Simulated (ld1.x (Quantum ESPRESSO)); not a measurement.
**An RRKJ potential for Ac, from input to tests**

Do these settings give a usable potential? It is generated, then checked for transferability, scattering, ghosts and hardness.

Method: ld1.x (Quantum ESPRESSO) 7.5, PBE, scalar-relativistic.

1 further run of the same task is left out (it didn't finish).

## (1) Starting point

Typed settings, in words:

| Property | Result |
| --- | --- |
| element | actinium (Ac, Z = 89) |
| type | norm-conserving RRKJ (Kleinman–Bylander form) |
| frozen core | [Xe] 4f14 5d10 |
| valence charge | 11 |
| reference configuration | 5f0 6s2 6p6 6d1 7s1.75 7p0 (charge +0.25) |
| partial waves | 6s (bound): rc 2.92 bohr; 6d (bound): rc 4.15 bohr; 5f (bound, empty): rc 1.25 bohr; 6p (bound): rc 3.00 bohr |
| occupied shells without a wave | 7s |
| local potential | the p channel |
| core correction | a·sin(br)/r model core inside 0.75 bohr |

The nodes and maxima of the atom's own shells, from an earlier all-electron run, set the scale for the radii.

All-electron outer shells of the reference configuration (PBE, scalar-relativistic, ld1.x):

| shell | level (eV) | outermost node (bohr) | outermost maximum (bohr) |
| --- | --- | --- | --- |
| 5p | -176.48 | 0.43 | 0.75 |
| 5d | -81.48 | 0.45 | 0.86 |
| 6s | -41.93 | 0.84 | 1.45 |
| 6p | -21.46 | 0.95 | 1.75 |
| 7s | -5.07 | 1.90 | 3.71 |
| 6d | -3.47 | 1.17 | 2.62 |
| 7p | -2.11 | 2.39 | 5.07 |
| 5f | -1.27 | 0.47 | 1.27 |

## (2) Generation

Ac.in

```
 &input
   title='Ac', zed=89., rel=1, dft='PBE', iswitch=3,
   config='[Rn] 5f0 6d1 7s1.75 7p0',
   nld=4, rlderiv=4.50, eminld=-5.0, emaxld=5.0, deld=0.02
 /
 &inputp
   pseudotype=2, tm=.false., lloc=1,
   nlcc=.true., rcore=0.75,
   file_pseudopw='Ac.UPF', file_wfcaegen='ae.wfc', file_wfcncgen='nc.wfc', file_beta='beta', file_chi='chi'
 /
4
6S  1  0   2.00   0.00  2.92  2.92  0.0
6D  3  2   1.00   0.00  4.15  4.15  0.0
5F  4  3   0.00   0.00  1.25  1.25  0.0
6P  2  1   6.00   0.00  3.00  3.00  0.0
 &test
   configts(1)='5f0 6s2 6p6 6d1 7s1.75 7p0'
 /
```

Run with:

```
ld1.x < Ac.in > Ac.out
```

The output, Ac.out (without the banner and most projector matrices):

```text
     Program LD1 v.7.5
     --------------------------- All-electron run ----------------------------

     Ac
     scalar relativistic calculation

     atomic number is 89.00
     dft =PBE   lsd =0 sic =0 latt =0  beta=0.20 tr2=1.0E-14
     Exchange-correlation= PBE
                           (   1   4   3   4   0   0   0)
     mesh =1289 r(mesh) = 100.62127 a.u. xmin = -7.00 dx = 0.01250
     1 Ry =  13.60569312 eV, c = 137.03599908

     n l     nl                  e(Ry)          e(Ha)          e(eV)
     1 0     1S 1( 2.00)     -7873.6168     -3936.8084   -107126.0145
     2 0     2S 1( 2.00)     -1453.5924      -726.7962    -19777.1325
     2 1     2P 1( 6.00)     -1220.0254      -610.0127    -16599.2913
     3 0     3S 1( 2.00)      -362.5533      -181.2766     -4932.7884
     3 1     3P 1( 6.00)      -297.1763      -148.5881     -4043.2889
     4 0     4S 1( 2.00)       -90.1618       -45.0809     -1226.7141
     4 1     4P 1( 6.00)       -68.7897       -34.3948      -935.9311
     3 2     3D 1(10.00)      -237.7214      -118.8607     -3234.3649
     5 0     5S 1( 2.00)       -19.4135        -9.7067      -264.1338
     5 1     5P 1( 6.00)       -12.9712        -6.4856      -176.4822
     4 2     4D 1(10.00)       -46.3480       -23.1740      -630.5969
     6 0     6S 1( 2.00)        -3.0819        -1.5410       -41.9320
     5 2     5D 1(10.00)        -5.9884        -2.9942       -81.4765
     4 3     4F 1(14.00)       -22.2049       -11.1024      -302.1125
     6 1     6P 1( 6.00)        -1.5775        -0.7887       -21.4626
     5 3     5F 1( 0.00)        -0.0937        -0.0468        -1.2742
     6 2     6D 1( 1.00)        -0.2552        -0.1276        -3.4719
     7 0     7S 1( 1.75)        -0.3727        -0.1864        -5.0713
     7 1     7P 1( 0.00)        -0.1551        -0.0776        -2.1109

     final scf error:  3.9E-15 reached in  35 iterations

     Etot =  -51407.679468 Ry,  -25703.839734 Ha, -699437.111008 eV

     Ekin =   59735.333416 Ry,   29867.666708 Ha,  812740.615061 eV
     Encl = -129515.755966 Ry,  -64757.877983 Ha,-1762151.630272 eV
     Eh   =   19262.269104 Ry,    9631.134552 Ha,  262076.522279 eV
     Exc  =    -889.526022 Ry,    -444.763011 Ha,  -12102.618076 eV

     normalization and overlap integrals

     s(1S/1S) =  1.000000  <r> =   0.0143  <r2> =    0.0003  r(max) =   0.0086
     s(2S/2S) =  1.000000  <r> =   0.0602  <r2> =    0.0043  r(max) =   0.0510
     s(2P/2P) =  1.000000  <r> =   0.0556  <r2> =    0.0038  r(max) =   0.0428
     s(3S/3S) =  1.000000  <r> =   0.1552  <r2> =    0.0276  r(max) =   0.1439
     s(3P/3P) =  1.000000  <r> =   0.1588  <r2> =    0.0293  r(max) =   0.1457
     s(4S/4S) =  1.000000  <r> =   0.3376  <r2> =    0.1286  r(max) =   0.3203
     s(4P/4P) =  1.000000  <r> =   0.3625  <r2> =    0.1492  r(max) =   0.3409
     s(3D/3D) =  1.000000  <r> =   0.1442  <r2> =    0.0243  r(max) =   0.1193
     s(5S/5S) =  1.000000  <r> =   0.7140  <r2> =    0.5696  r(max) =   0.6780
     s(5P/5P) =  1.000000  <r> =   0.8047  <r2> =    0.7266  r(max) =   0.7493
     s(4D/4D) =  1.000000  <r> =   0.3773  <r2> =    0.1639  r(max) =   0.3452
     s(6S/6S) =  1.000000  <r> =   1.5994  <r2> =    2.8574  r(max) =   1.4533
     s(5D/5D) =  1.000000  <r> =   0.9606  <r2> =    1.0494  r(max) =   0.8597
     s(4F/4F) =  1.000000  <r> =   0.3787  <r2> =    0.1688  r(max) =   0.3009
     s(6P/6P) =  1.000000  <r> =   1.9744  <r2> =    4.3888  r(max) =   1.7531
     s(5F/5F) =  1.000000  <r> =   2.0980  <r2> =    6.1889  r(max) =   1.2666
     s(6D/6D) =  1.000000  <r> =   3.4444  <r2> =   14.0274  r(max) =   2.6153
     s(7S/7S) =  1.000000  <r> =   4.2470  <r2> =   20.2882  r(max) =   3.7112
     s(7P/7P) =  1.000000  <r> =   5.9641  <r2> =   40.2896  r(max) =   5.0727

     ------------------------ End of All-electron run ------------------------

     --------------------- Generating NC pseudopotential ---------------------

      Generating local pot.: lloc=1, matching radius rcloc =   3.0000

      Computing core charge for nlcc:

       r > 0.76 : true rho core
       r < 0.76 : rho core = a sin(br)/r    a=  53.43  b=   2.93

      Integrated core pseudo-charge :  27.22

      Wfc   6S  rcut= 2.890  Estimated cut-off energy=       16.56 Ry
      This function has    0 nodes for 0 < r <    2.890

      Wfc   6D  rcut= 4.102  Estimated cut-off energy=       13.94 Ry
      This function has    0 nodes for 0 < r <    4.102

      Wfc   5F  rcut= 1.235  Estimated cut-off energy=      190.59 Ry
      This function has    0 nodes for 0 < r <    1.235

     ------------------- End of pseudopotential generation -------------------

     [... the all-electron block is printed once more ...]


     Computing logarithmic derivative in   4.50475
     Message from routine compute phi:
     negative determinant

      ld=  -0.121165 f2ae -0.136862 faenor  0.501688

       Warning: n=1, l=0 expected 0 nodes, found 1
       Setting wfc to zero for this iteration
       (This warning will only be printed once per wavefunction)

       Warning: n=3, l=1 expected 1 nodes, found 0
       Setting wfc to zero for this iteration
       (This warning will only be printed once per wavefunction)

     Computing logarithmic derivative in   4.50475
     Computing the partial wave expansion
     R is outside the sphere for l=    0 j= 0.00
       no projector for channel:   1
     R is outside the sphere for l=    2 j= 0.00
     R is outside the sphere for l=    3 j= 0.00

     ---------------------- Testing the pseudopotential ----------------------

     Ac
     scalar relativistic calculation

     atomic number is 89.00   valence charge is 11.00
     dft =PBE   lsd =0 sic =0 latt =0  beta=0.20 tr2=1.0E-14
     mesh =1289 r(mesh) = 100.62127 xmin = -7.00 dx = 0.01250

     n l     nl             e AE (Ry)        e PS (Ry)    De AE-PS (Ry)
     4 3     5F   1( 0.00)       -0.09365       -0.08878       -0.00488
     1 0     6S   1( 2.00)       -3.08195       -3.07676       -0.00518  !
     2 1     6P   1( 6.00)       -1.57747       -1.57207       -0.00540  !
     3 2     6D   1( 1.00)       -0.25518       -0.25109       -0.00409
     2 0     7S   1( 1.75)       -0.37273       -0.51711        0.14438  !
     3 1     7P   1( 0.00)       -0.15515       -0.15515        0.00000

     eps = 6.9E-15  iter = 32

     Etot =  -51407.679468 Ry,  -25703.839734 Ha, -699437.111008 eV
     Etotps =  -127.911373 Ry,     -63.955687 Ha,   -1740.322892 eV

     Ekin =      13.267371 Ry,       6.633685 Ha,     180.511772 eV
     Encl =    -111.444145 Ry,     -55.722072 Ha,   -1516.274836 eV
     Ehrt =      47.722221 Ry,      23.861110 Ha,     649.293888 eV
     Ecxc =     -76.866295 Ry,     -38.433148 Ha,   -1045.819227 eV
     (Ecc =     -64.930798 Ry,     -32.465399 Ha,    -883.428511 eV)
     Epseu=      -0.590524 Ry,      -0.295262 Ha,      -8.034490 eV

     ---------------------- End of pseudopotential test ----------------------
```

Run time: 6.2 s. Hardware: 1 thread, shared host. This counts the later configuration tests of the new file too.

All-electron and pseudo partial waves u(r) = r·R(r), from the program's wave files:

```csv
r (bohr),5f AE,5f PS,6d AE,6d PS
0.208,-0.3076,0.0098,0.0957,0.0015
0.415,-0.1207,0.1149,0.0367,0.0113
0.622,0.2890,0.3565,-0.2183,0.0360
0.830,0.5645,0.5919,-0.2443,0.0792
1.038,0.6907,0.6991,-0.1127,0.1407
1.245,0.7238,0.7238,0.0645,0.2160
1.453,0.7085,0.7085,0.2310,0.2992
1.660,0.6699,0.6699,0.3640,0.3815
1.868,0.6206,0.6206,0.4613,0.4561
2.075,0.5686,0.5686,0.5252,0.5162
2.282,0.5177,0.5177,0.5627,0.5586
2.490,0.4699,0.4699,0.5799,0.5827
2.698,0.4264,0.4264,0.5821,0.5896
2.905,0.3876,0.3876,0.5740,0.5829
3.113,0.3530,0.3530,0.5586,0.5663
3.320,0.3226,0.3226,0.5385,0.5436
3.528,0.2955,0.2955,0.5152,0.5178
3.735,0.2715,0.2715,0.4901,0.4909
3.943,0.2499,0.2499,0.4638,0.4639
4.150,0.2306,0.2306,0.4371,0.4371
4.358,0.2130,0.2130,0.4102,0.4102
4.565,0.1971,0.1971,0.3836,0.3836
4.773,0.1824,0.1824,0.3575,0.3575
4.980,0.1691,0.1691,0.3323,0.3323
5.188,0.1567,0.1567,0.3080,0.3080
5.395,0.1454,0.1454,0.2849,0.2849
```

(Continued in part 2 of 2.)
